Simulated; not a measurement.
# HRh2: a trial structure relaxed

Aim: relax HRh2 from this start, cubic Laves (C15) type (Fd-3m, No. 227), and see where it ends.

Computed with an electronic-structure code (DFT PBE, scalar-relativistic, plane waves, PAW, unless a step's input says otherwise).

1 further run of the same task is left out (it didn't finish).

## 1. The system as given

Symmetry: Fd-3m, No. 227, cubic system. Conventional cell: a = 6.350 Å, b = 6.350 Å, c = 6.350 Å, α = 90.00°, β = 90.00°, γ = 90.00°. H (site symmetry -43m) has 12 Rh at 2.63 Å as nearest neighbours. Around Rh (site symmetry -3m) lie 6 Rh at 2.25 Å and 6 H at 2.63 Å.

As a file:

```
H Rh
1.0
     0.00000    3.17518    3.17518
     3.17518    0.00000    3.17518
     3.17518    3.17518    0.00000
H Rh
2 4
Cartesian
  0.0000 0.0000 0.0000
  1.5876 1.5876 1.5876
  3.9690 3.9690 3.9690
  3.9690 2.3814 2.3814
  2.3814 2.3814 3.9690
  2.3814 3.9690 2.3814
```

## 2. Probe: one point at the start

input.yaml reads:

```yaml
crystal:
  lattice:
    - [0.0, 3.1751827375, 3.1751827375]
    - [3.1751827375, 0.0, 3.1751827375]
    - [3.1751827375, 3.1751827375, 0.0]
  atoms:
    - { symbol: H, position: [0.0, 0.0, 0.0] }
    - { symbol: H, position: [0.25, 0.25, 0.25] }
    - { symbol: Rh, position: [0.625, 0.625, 0.625] }
    - { symbol: Rh, position: [0.125, 0.625, 0.625] }
    - { symbol: Rh, position: [0.625, 0.625, 0.125] }
    - { symbol: Rh, position: [0.625, 0.125, 0.625] }
basis:
  ecutwfc: 420
kpoints:
  mp_grid: { grid: [6, 6, 6] }
hamiltonian:
  xc: pbe
scf:
  occupations: { method: gaussian, width: 0.1 }
  lower_state_search: "off"
output:
  forces: true
  stress: true
  eigenvalues: true
```

Started as:

```bash
$ dft run input.yaml --threads 1 --pin off --max-ram 2560MiB --backend cpu --events-out ev --progress --plain --runs-dir out
```

Log (excerpt; [...] marks lines left out):

```text
[...]
SCF converged after 7 iterations
Free energy (F): -25628.180553 eV
[...]
E sigma→0 (E₀):  -25628.161579 eV
Entropy (-TS):   -0.037947 eV (-6.325 meV/atom)
Fermi energy:    19.353673 eV
[...]
--- Forces (eV/Å), atoms counted from 1 ---
  atom   1  H     -0.00000000     0.00000000    -0.00000000
  atom   2  H     -0.00000000    -0.00000000     0.00000000
  atom   3  Rh     0.00000000    -0.00000000    -0.00000000
  atom   4  Rh     0.00000000    -0.00000000     0.00000000
  atom   5  Rh     0.00000000     0.00000000     0.00000000
  atom   6  Rh     0.00000000     0.00000000    -0.00000000
[...]
--- Stress (GPa, compression-positive) ---
       99.981414       0.000000       0.000000
        0.000000      99.981414       0.000000
       -0.000000      -0.000000      99.981414
  P = ⅓ Tr σ = 99.9814 GPa (999.814 kbar)
--- Band table (eV; the first three rows and the last of 16) ---
[...]
```

Wall time 2.1 s (1 thread of Arm Neoverse V2, shared host); peak memory 0.33 GiB.

Read-out: pressure 100.0 GPa, largest force 0.00 eV/Å, gap on this mesh none (metal). Stress or forces are large, so a loose relaxation on a coarse mesh comes first.

## 3. Coarse relaxation

input.yaml: that of step 2 with these lines changed.

```diff
@@ -25 +25,6 @@
   eigenvalues: true
+relax:
+  adjacent_minimum: "off"
+  f_tol: 0.04
+  max_steps: 70
+  cell: { stress_tol: 0.4 }
```

Started as:

```bash
$ dft run input.yaml --threads 1 --pin off --max-ram 2560MiB --backend cpu --events-out ev --progress --plain --runs-dir out
```

Log:

```text
Warning: RAYON_NUM_THREADS=1 ignored (pool sized by the plan → 1); use --threads N
Engine: dft, aarch64-unknown-linux-gnu
Pseudopotentials: kind: paw
Pseudopotential: H, paw, valence charge 1, recommended cutoff 420 eV (normal), H.paw
Pseudopotential: Rh, paw, valence charge 17, recommended cutoff 420 eV (normal), Rh.paw
Functional definition: PBE
  parameter kappa = 0.804
  parameter beta = 0.06672455060314922
  exchange = pbe_x(kappa = kappa, mu = beta*pi^2/3)
  correlation = pbe_c(beta = beta)
Crystal: 6 atoms, lattice volume = 64.023 Å³
Basis set: ecut = 420 eV, 1243 PW (Γ), exchange–correlation on 64×64×64 points (8 copies of the dense FFT grid, shifted against one another)
Bands: 42, of which v1, the nominal top of the filled ones, is band 35 counted from 1 (34 counted from 0)
Symmetry: 48 space group operations
Space group: Fd-3m (ITA 227), of the structure as read, at distance tolerance 4.0e-5 Å
k-points: 16 of 216
Non-local potential: H, projectors of the file, l = 0: 2, l = 1: 1
Non-local potential: Rh, projectors of the file, l = 0: 3, l = 1: 2, l = 2: 2, l = 3: 1
PAW form: soft (Blöchl's): semilocal exchange-correlation on the pseudo side does not see the compensation charge
PAW one-centre angular grid: H, 110 points (default); XC on 64 Gauss nodes
PAW one-centre angular grid: Rh, 590 points (default); XC on 64 Gauss nodes
Initial density: superposition of atomic densities (neutral atoms: chi_scale 0, normalization atom), corrected by the library's trained network
Initial wavefunctions: pseudopotential atomic-orbital guess
Functional: x = pbe(κ = 0.804, μ = 0.2195149727645171), c = pbe(β = 0.06672455060314922)
SCF iter   1: F=—  HF=-25628.194371 eV  |F-HF|=—  |Δ(HF+E_count)|=         —  Δρ=1.75e-2  dr2=3.26e-2  ethr=1.77e-3  ⟨swp⟩=5.4  Hψ=2455  notcnv=0
preconditioner: auto → Kerker (q_TF=auto, 2.769 Å⁻¹)  [metal: Δε(μ)=0.014 eV  Ē_g=6.623 eV  σ=0.100 eV  W_gap=0.08  n_scr=14 (ndim 8)  ℏωp=28.6 eV  f_vac=0.000  D(μ)=7.47/eV (n_scr^D=112)]
SCF iter   2: F=—  HF=-25628.185722 eV  |F-HF|=—  |Δ(HF+E_count)|=   8.65e-3  Δρ=8.91e-3  dr2=8.84e-3  ethr=4.66e-5  ⟨swp⟩=1.1  Hψ=815  notcnv=0
SCF iter   3: F=—  HF=-25628.180572 eV  |F-HF|=—  |Δ(HF+E_count)|=   5.15e-3  Δρ=7.21e-4  dr2=2.12e-4  ethr=1.26e-5  ⟨swp⟩=1.3  Hψ=755  notcnv=0
SCF iter   4: F=—  HF=-25628.180558 eV  |F-HF|=—  |Δ(HF+E_count)|=   1.39e-5  Δρ=2.81e-4  dr2=2.02e-5  ethr=3.03e-7  ⟨swp⟩=2.2  Hψ=1102  notcnv=0
SCF iter   5: F=—  HF=-25628.180553 eV  |F-HF|=—  |Δ(HF+E_count)|=   5.39e-6  Δρ=1.22e-4  dr2=3.96e-6  ethr=2.88e-8  ⟨swp⟩=1.8  Hψ=867  notcnv=0
SCF iter   6: F=—  HF=-25628.180553 eV  |F-HF|=—  |Δ(HF+E_count)|=   1.77e-7  Δρ=3.17e-5  dr2=3.00e-7  ethr=5.66e-9  ⟨swp⟩=1.4  Hψ=802  notcnv=0
SCF iter   7: F=-25628.180553 eV  HF=-25628.180553 eV  |F-HF|=9.07e-9  |Δ(HF+E_count)|=   5.01e-8  Δρ=8.44e-6  dr2=2.67e-8  ethr=1.43e-10  ⟨swp⟩=7.2  Hψ=2396  notcnv=0
SCF 1 converged in 7 iterations: F = -25628.180553 eV  dr2 = 2.67e-8
relax step   1: F+E_penalty+E_count = -25628.18055268 eV  Δ(F+E_penalty+E_count) = +0.000e0 eV  max|allowed force component| = 2.409e-19 eV/Å  Δτ_max = 0.0000 Å  P = +99.981 GPa  Ω = 64.023 Å³  (7 SCF iters, dr2 threshold 1.00e-7 eV, accepted)
Crystal: 6 atoms, lattice volume = 73.850 Å³
Basis set: ecut = 420 eV, 1459 PW (Γ), exchange–correlation on 64×64×64 points (8 copies of the dense FFT grid, shifted against one another)
Initial density: handed on by an earlier stage of this run
Initial wavefunctions: those handed on with the density
iter 1 solved again at ethr=4.59e-5 eV; its pass at ethr=3.10e-3 eV (dr2=3.21e-2 eV) is discarded
SCF iter   1: F=—  HF=-25632.326635 eV  |F-HF|=—  |Δ(HF+E_count)|=         —  Δρ=8.21e-3  dr2=2.91e-2  ethr=4.59e-5  ⟨swp⟩=2.3  Hψ=3284  notcnv=0
preconditioner: auto → Kerker (q_TF=auto, 2.704 Å⁻¹)  [metal: Δε(μ)=0.079 eV  Ē_g=5.576 eV  σ=0.100 eV  W_gap=0.40  n_scr=26 (ndim 8)  ℏωp=26.6 eV  f_vac=0.000  D(μ)=8.50/eV (n_scr^D=112)]
SCF iter   2: F=—  HF=-25632.327037 eV  |F-HF|=—  |Δ(HF+E_count)|=   4.02e-4  Δρ=4.45e-3  dr2=1.09e-2  ethr=4.16e-5  ⟨swp⟩=1.0  Hψ=672  notcnv=0
SCF iter   3: F=—  HF=-25632.326566 eV  |F-HF|=—  |Δ(HF+E_count)|=   4.71e-4  Δρ=6.23e-4  dr2=3.76e-4  ethr=1.55e-5  ⟨swp⟩=1.4  Hψ=692  notcnv=0
SCF iter   4: F=—  HF=-25632.326516 eV  |F-HF|=—  |Δ(HF+E_count)|=   4.91e-5  Δρ=1.76e-4  dr2=2.47e-5  ethr=5.36e-7  ⟨swp⟩=1.7  Hψ=720  notcnv=0
SCF iter   5: F=—  HF=-25632.326518 eV  |F-HF|=—  |Δ(HF+E_count)|=   1.02e-6  Δρ=8.98e-5  dr2=2.59e-6  ethr=3.54e-8  ⟨swp⟩=2.0  Hψ=929  notcnv=0
SCF iter   6: F=-25632.326518 eV  HF=-25632.326518 eV  |F-HF|=8.69e-10  |Δ(HF+E_count)|=   7.69e-8  Δρ=2.07e-5  dr2=2.27e-7  ethr=8.57e-10  ⟨swp⟩=5.0  Hψ=2461  notcnv=0
SCF 2 converged in 6 iterations: F = -25632.326518 eV  dr2 = 2.27e-7
relax step   2: F+E_penalty+E_count = -25632.32651759 eV  Δ(F+E_penalty+E_count) = -4.146e0 eV  max|allowed force component| = 1.518e-18 eV/Å  Δτ_max = 0.0000 Å  P = +41.925 GPa  Ω = 73.850 Å³  energy of the carried Pulay correction = -1.156e-2 eV  (6 SCF iters, dr2 threshold 6.00e-7 eV, accepted)
Crystal: 6 atoms, lattice volume = 83.021 Å³
Basis set: ecut = 420 eV, 1639 PW (Γ), exchange–correlation on 64×64×64 points (8 copies of the dense FFT grid, shifted against one another)
iter 1 solved again at ethr=2.40e-5 eV; its pass at ethr=3.10e-3 eV (dr2=1.68e-2 eV) is discarded
SCF iter   1: F=—  HF=-25633.798232 eV  |F-HF|=—  |Δ(HF+E_count)|=         —  Δρ=5.81e-3  dr2=1.77e-2  ethr=2.40e-5  ⟨swp⟩=2.4  Hψ=3330  notcnv=0
preconditioner: auto → Kerker (q_TF=auto, 2.652 Å⁻¹)  [metal: Δε(μ)=0.060 eV  Ē_g=4.849 eV  σ=0.100 eV  W_gap=0.31  n_scr=26 (ndim 8)  ℏωp=25.1 eV  f_vac=0.000  D(μ)=10.16/eV (n_scr^D=136)]
SCF iter   2: F=—  HF=-25633.798638 eV  |F-HF|=—  |Δ(HF+E_count)|=   4.06e-4  Δρ=3.26e-3  dr2=5.59e-3  ethr=2.40e-5  ⟨swp⟩=1.0  Hψ=672  notcnv=0
SCF iter   3: F=—  HF=-25633.798884 eV  |F-HF|=—  |Δ(HF+E_count)|=   2.46e-4  Δρ=3.50e-4  dr2=7.44e-5  ethr=7.99e-6  ⟨swp⟩=1.1  Hψ=673  notcnv=0
SCF iter   4: F=—  HF=-25633.798895 eV  |F-HF|=—  |Δ(HF+E_count)|=   1.09e-5  Δρ=1.83e-4  dr2=2.19e-5  ethr=1.06e-7  ⟨swp⟩=2.1  Hψ=857  notcnv=0
SCF iter   5: F=—  HF=-25633.798898 eV  |F-HF|=—  |Δ(HF+E_count)|=   3.03e-6  Δρ=7.81e-5  dr2=2.07e-6  ethr=3.12e-8  ⟨swp⟩=2.0  Hψ=939  notcnv=0
SCF iter   6: F=-25633.798898 eV  HF=-25633.798898 eV  |F-HF|=3.24e-8  |Δ(HF+E_count)|=   1.37e-7  Δρ=1.24e-5  dr2=8.59e-8  ethr=8.57e-10  ⟨swp⟩=4.9  Hψ=2368  notcnv=0
SCF 3 converged in 6 iterations: F = -25633.798898 eV  dr2 = 8.59e-8
relax step   3: F+E_penalty+E_count = -25633.79889813 eV  Δ(F+E_penalty+E_count) = -1.472e0 eV  max|allowed force component| = 1.530e-18 eV/Å  Δτ_max = 0.0000 Å  P = +12.540 GPa  Ω = 83.021 Å³  energy of the carried Pulay correction = -2.096e-2 eV  (6 SCF iters, dr2 threshold 6.00e-7 eV, accepted)
[... 11 lines left out ...]
relax step   4: F+E_penalty+E_count = -25634.00263271 eV  Δ(F+E_penalty+E_count) = -2.037e-1 eV  max|allowed force component| = 1.632e-18 eV/Å  Δτ_max = 0.0000 Å  P = -2.727 GPa  Ω = 90.644 Å³  energy of the carried Pulay correction = -2.795e-2 eV  (6 SCF iters, dr2 threshold 6.00e-7 eV, accepted)
[... 11 lines left out ...]
relax step   5: F+E_penalty+E_count = -25634.01768257 eV  Δ(F+E_penalty+E_count) = -1.505e-2 eV  max|allowed force component| = 6.385e-19 eV/Å  Δτ_max = 0.0000 Å  P = +0.096 GPa  Ω = 89.007 Å³  energy of the carried Pulay correction = -2.651e-2 eV  (6 SCF iters, dr2 threshold 6.00e-7 eV, accepted)
[... 12 lines left out ...]
relax step   6: F+E_penalty+E_count = -25634.12248264 eV  Δ(F+E_penalty+E_count) = -1.048e-1 eV  max|allowed force component| = 9.155e-19 eV/Å  Δτ_max = 0.0000 Å  P = +2.092 GPa  Ω = 89.007 Å³  stress off target by 2.09e0 GPa  SCF on the basis re-selected at this cell (its energy is not comparable with the rows above)  (7 SCF iters)
[... 13 lines left out ...]
relax step   7: F+E_penalty+E_count = -25634.13052894 eV  Δ(F+E_penalty+E_count) = -8.046e-3 eV  max|allowed force component| = 1.325e-18 eV/Å  Δτ_max = 0.0000 Å  P = +0.325 GPa  Ω = 90.204 Å³  energy of the carried Pulay correction = -8.927e-4 eV  (6 SCF iters, dr2 threshold 6.00e-7 eV, accepted)
iter 1 solved again at ethr=2.16e-7 eV; its pass at ethr=3.10e-3 eV (dr2=1.52e-4 eV) is discarded
SCF iter   1: F=—  HF=-25634.131044 eV  |F-HF|=—  |Δ(HF+E_count)|=         —  Δρ=2.14e-4  dr2=1.17e-6  ethr=2.16e-7  ⟨swp⟩=2.9  Hψ=3852  notcnv=0
preconditioner: auto → Kerker (q_TF=auto, 2.615 Å⁻¹)  [metal: Δε(μ)=0.045 eV  Ē_g=4.388 eV  σ=0.100 eV  W_gap=0.24  n_scr=26 (ndim 8)  ℏωp=24.1 eV  f_vac=0.000  D(μ)=11.88/eV (n_scr^D=168)]
SCF iter   2: F=—  HF=-25634.131290 eV  |F-HF|=—  |Δ(HF+E_count)|=   2.46e-4  Δρ=1.08e-4  dr2=2.84e-7  ethr=1.67e-9  ⟨swp⟩=2.2  Hψ=1028  notcnv=0
iter 3 did not close the SCF: its close was put off for the readings that it lacked (scf_convergence_deferred on its scf_iter line)
SCF iter   3: F=-25634.131374 eV  HF=-25634.131374 eV  |F-HF|=1.80e-7  |Δ(HF+E_count)|=   8.39e-5  Δρ=5.45e-6  dr2=3.10e-9  ethr=4.06e-10  ⟨swp⟩=2.2  Hψ=983  notcnv=0
iter 4 did not close the SCF: its close was put off for the readings that it lacked (scf_convergence_deferred on its scf_iter line)
SCF iter   4: F=-25634.131374 eV  HF=-25634.131374 eV  |F-HF|=1.09e-10  |Δ(HF+E_count)|=   1.81e-7  Δρ=9.19e-7  dr2=5.27e-10  ethr=4.43e-12  ⟨swp⟩=2.2  Hψ=1090  notcnv=0
iter 5 did not close the SCF: its close was put off for the readings that it lacked (scf_convergence_deferred on its scf_iter line)
SCF iter   5: F=-25634.131374 eV  HF=-25634.131374 eV  |F-HF|=2.91e-11  |Δ(HF+E_count)|=  2.91e-10  Δρ=2.18e-7  dr2=2.38e-11  ethr=1.00e-12  ⟨swp⟩=1.0  Hψ=672  notcnv=0
SCF iter   6: F=-25634.131374 eV  HF=-25634.131374 eV  |F-HF|=3.64e-12  |Δ(HF+E_count)|=  3.64e-11  Δρ=5.22e-8  dr2=1.80e-12  ethr=1.00e-12  ⟨swp⟩=1.2  Hψ=1412  notcnv=0
SCF 8 converged in 6 iterations: F = -25634.131374 eV  dr2 = 1.80e-12
relax step   8: F+E_penalty+E_count = -25634.13137390 eV  Δ(F+E_penalty+E_count) = -8.450e-4 eV  max|allowed force component| = 1.518e-18 eV/Å  Δτ_max = 0.0000 Å  P = +0.311 GPa  Ω = 90.204 Å³  stress off target by 3.11e-1 GPa  SCF on the basis re-selected at this cell (its energy is not comparable with the rows above)  (6 SCF iters)
basis re-selected at this cell: Δ(F+E_penalty+E_count) = -8.450e-4 eV, ΔP = -0.014 GPa vs the last step (what re-selecting the basis moved, of the pressure what is left beyond the Pulay correction that the steps carried, after the strain that the cell walked since its last selection, with what the two solves' SCF thresholds leave and, on support functions, any second-order correction that the steps lacked; it is no measure of the basis error at this ecutwfc). This SCF's stress stands 3.11e-1 GPa from its target on what of the cell is left free (relax.cell.stress_tol is 4.00e-1 GPa) and its largest allowed force component is 1.52e-18 eV/Å (relax.f_tol is 4.00e-2 eV/Å): within both
SCF converged after 6 iterations
Free energy (F): -25634.131374 eV
Harris-Foulkes:  -25634.131374 eV  (|F-HF|=3.64e-12)
Internal energy: -25634.071987 eV  (E = F + TS)
E sigma→0 (E₀):  -25634.101680 eV
Entropy (-TS):   -0.059387 eV (-9.898 meV/atom)
Fermi energy:    11.942181 eV
--- Per-component energies (eV) ---
  E_band       = -988.850951
  E_kinetic    = 2311.008344
  E_local      = -10455.321216  (includes V_loc(G=0)·N_el)
  E_nonlocal   = 1433.062769
  E_hartree    = 3969.896053
  E_xc         = -895.913988
  E_vxc        = -1124.480915  (∫ρ·V_xc dr)
  E_paw        = -14353.292716  (= ΣΔE_a)
  E_vpaw       = -1092.914085  (= ΣTr[D̂ρ^β])
  E_aug_tail   = 0.002051  (compensation charges beyond the density's cutoff)
  E_ewald      = -7643.513283
  E_smearing   = -0.059387  (= −TS)
  E_closure    = 0.000000  (closes the sum)
  Σ components = -25634.131374   (vs F -25634.131374, Δ=0.00e0)
--- Forces (eV/Å), atoms counted from 1 ---
  atom   1  H      0.00000000     0.00000000     0.00000000
  atom   2  H     -0.00000000    -0.00000000    -0.00000000
  atom   3  Rh     0.00000000    -0.00000000     0.00000000
  atom   4  Rh     0.00000000    -0.00000000     0.00000000
  atom   5  Rh     0.00000000    -0.00000000     0.00000000
  atom   6  Rh     0.00000000    -0.00000000    -0.00000000
  max |Σ_I F_I| component: 4.34e-19 eV/Å
--- Stress (GPa, compression-positive) ---
        0.310643       0.000000       0.000000
        0.000000       0.310643      -0.000000
        0.000000       0.000000       0.310643
  P = ⅓ Tr σ = 0.3106 GPa (3.106 kbar)
--- Band table (eV; the first three rows and the last of 16) ---
  k-point 0: bands = ["-66.3726", "-66.1984", "-66.1984", "-66.1984", "-35.2823", "-34.4977", "-34.4977", "-34.4977", "-34.1519", "-34.1519", "-33.8648", "-33.8648", "-33.8648", "-33.7493", "-33.7493", "-33.7493", "4.5913", "6.2356", "6.9949", "6.9949", "6.9949", "8.0510", "8.0510", "8.8268", "8.8268", "8.8268", "11.3371", "11.8447", "11.8447", "11.8447", "11.8996", "11.8996", "11.8996", "12.0465", "12.0465", "14.1163", "14.1163", "14.1163", "14.3636", "15.7522", "16.0199", "16.0199"]
  k-point 1: bands = ["-66.3641", "-66.2071", "-66.1984", "-66.1984", "-35.2339", "-34.5000", "-34.4789", "-34.4789", "-34.1406", "-34.1406", "-33.9173", "-33.8745", "-33.8745", "-33.7719", "-33.7719", "-33.7493", "4.8442", "6.4679", "7.0532", "7.1789", "7.1789", "8.1652", "8.1652", "8.6652", "8.9896", "8.9896", "11.2452", "11.5628", "11.5628", "11.6049", "11.8297", "11.8513", "11.8513", "11.9447", "11.9447", "13.3012", "13.3012", "13.4434", "14.1161", "15.2671", "16.6021", "16.6021"]
  k-point 2: bands = ["-66.3433", "-66.2282", "-66.1984", "-66.1984", "-35.1220", "-34.5076", "-34.4400", "-34.4400", "-34.1004", "-34.1004", "-34.0340", "-33.9230", "-33.9230", "-33.8067", "-33.8067", "-33.7492", "5.4136", "7.1083", "7.2895", "7.5375", "7.5375", "8.3888", "8.5867", "8.5867", "9.4966", "9.4966", "10.0535", "10.6813", "10.6813", "11.1962", "11.5959", "11.5959", "11.7998", "11.8576", "11.8576", "12.1818", "12.1818", "12.5863", "14.1159", "14.7114", "17.0054", "17.0054"]
  k-point 15: bands = ["-66.2860", "-66.2860", "-66.1984", "-66.1984", "-34.8049", "-34.8049", "-34.3210", "-34.3210", "-34.1081", "-34.1081", "-34.0233", "-34.0233", "-33.9118", "-33.9118", "-33.8198", "-33.8198", "7.1221", "7.1221", "7.9022", "7.9022", "8.4208", "8.4208", "8.8444", "8.8444", "9.5031", "9.5031", "10.0267", "10.0267", "10.6189", "10.6189", "10.7429", "10.7429", "10.9675", "10.9675", "11.8674", "11.8674", "12.2201", "12.2201", "12.7489", "12.7489", "16.5556", "16.5556"]
--- Relaxed structure (6 steps of the walk, 6 accepted, 2 SCFs on fresh bases) ---
  F+E_penalty+E_count = -25634.13137390 eV   max|allowed force component| = 1.518e-18 eV/Å   (the final SCF, on the basis selected at the relaxed cell)
  cell:  # Å, volume = 90.2038 Å³
    - [7.85403912077986e-34, 3.5595765567018613, 3.5595765567018613]
    - [3.5595765567018613, 1.6977938020784746e-33, 3.5595765567018613]
    - [3.5595765567018613, 3.5595765567018613, 1.2117431615729827e-33]
  atoms:
    - { symbol: H, position: [4.30936314402858e-35, 5.504657947861865e-36, -3.022995909343659e-35] }
    - { symbol: H, position: [0.24999999999999997, 0.24999999999999997, 0.24999999999999997] }
    - { symbol: Rh, position: [0.6249999999999999, 0.6249999999999999, 0.6249999999999999] }
    - { symbol: Rh, position: [0.125, 0.6249999999999999, 0.6249999999999998] }
    - { symbol: Rh, position: [0.6249999999999999, 0.6249999999999999, 0.125] }
    - { symbol: Rh, position: [0.6249999999999999, 0.125, 0.6249999999999998] }
```

Wall time 23 s (1 thread of Arm Neoverse V2, shared host); peak memory 0.36 GiB.

Relaxation path:

```csv
step,E - E(step 1) (eV/cell),largest force component (eV/Å),pressure (GPa),volume (Å³)
1,0.0000,0.0000,99.98,64.02
2,-4.1460,0.0000,41.92,73.85
3,-5.6183,0.0000,12.54,83.02
4,-5.8221,0.0000,-2.73,90.64
5,-5.8371,0.0000,0.10,89.01
6,-5.9419,0.0000,2.09,89.01
7,-5.9500,0.0000,0.32,90.20
8,-5.9508,0.0000,0.31,90.20
```

Step 1 is the start. Steps 6, 8 each repeat the geometry before them on a plane-wave basis chosen anew, so the energy can jump there without any move.

Lengths and angles in the start's conventional setting:

|  | before | after | change |
| --- | --- | --- | --- |
| a (Å) | 6.350 | 7.119 | +12.1 % |
| b (Å) | 6.350 | 7.119 | +12.1 % |
| c (Å) | 6.350 | 7.119 | +12.1 % |
| volume (Å³/atom) | 10.67 | 15.03 | +40.9 % |
| shortest distance (Å) | 2.245 | 2.517 | +12.1 % |
| space group (0.01 Å) | Fd-3m | Fd-3m | same |

The run keeps the 48 symmetry operations of the start, so it could not have lowered the symmetry.

[end of part 1 of 3]
